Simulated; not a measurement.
# Ca2MgPd2: one candidate structure, part 3 of 3

Where does Ca2MgPd2 go from the start given, YAl2Si2 type (P-3m1, No. 164)?

DFT PBE, scalar-relativistic, plane waves, PAW. Earlier steps stand in the parts before.

### 6 Results

This closing draws on all 3 parts. Changes of volume or cell count from the first structure of part 1.

Formation energies count from the elements, computed with the same settings in runs not shown here.

```
                          quantity                                                                       value
                              cell  a = 4.656 Å, b = 4.656 Å, c = 6.504 Å, α = 90.00°, β = 90.00°, γ = 120.00°
                       space group                                                             P-3m1 (No. 164)
                            volume                                                               24.41 Å³/atom
                   gap on the mesh                                                                none (metal)
formation energy from the elements                                                              -0.553 eV/atom
```

In words: The space group stayed P-3m1, and from the first guess the volume went from 23.96 to 24.41 Å³/atom. With -0.55 eV/atom it lies under the elements, which doesn't yet make it stable against other compounds of them.

Cost: 4 timed runs behind this (inputs of 5 atoms) needed 7.4 s to 2.8 min of wall time each, on one thread of Arm Neoverse V1. Among them: PBE single point, 7.4 s; PBE cell relaxation (2 runs), 71 s to 2.8 min each. Each time covers all that its run computed. The hosts were shared, and the program was a development build.
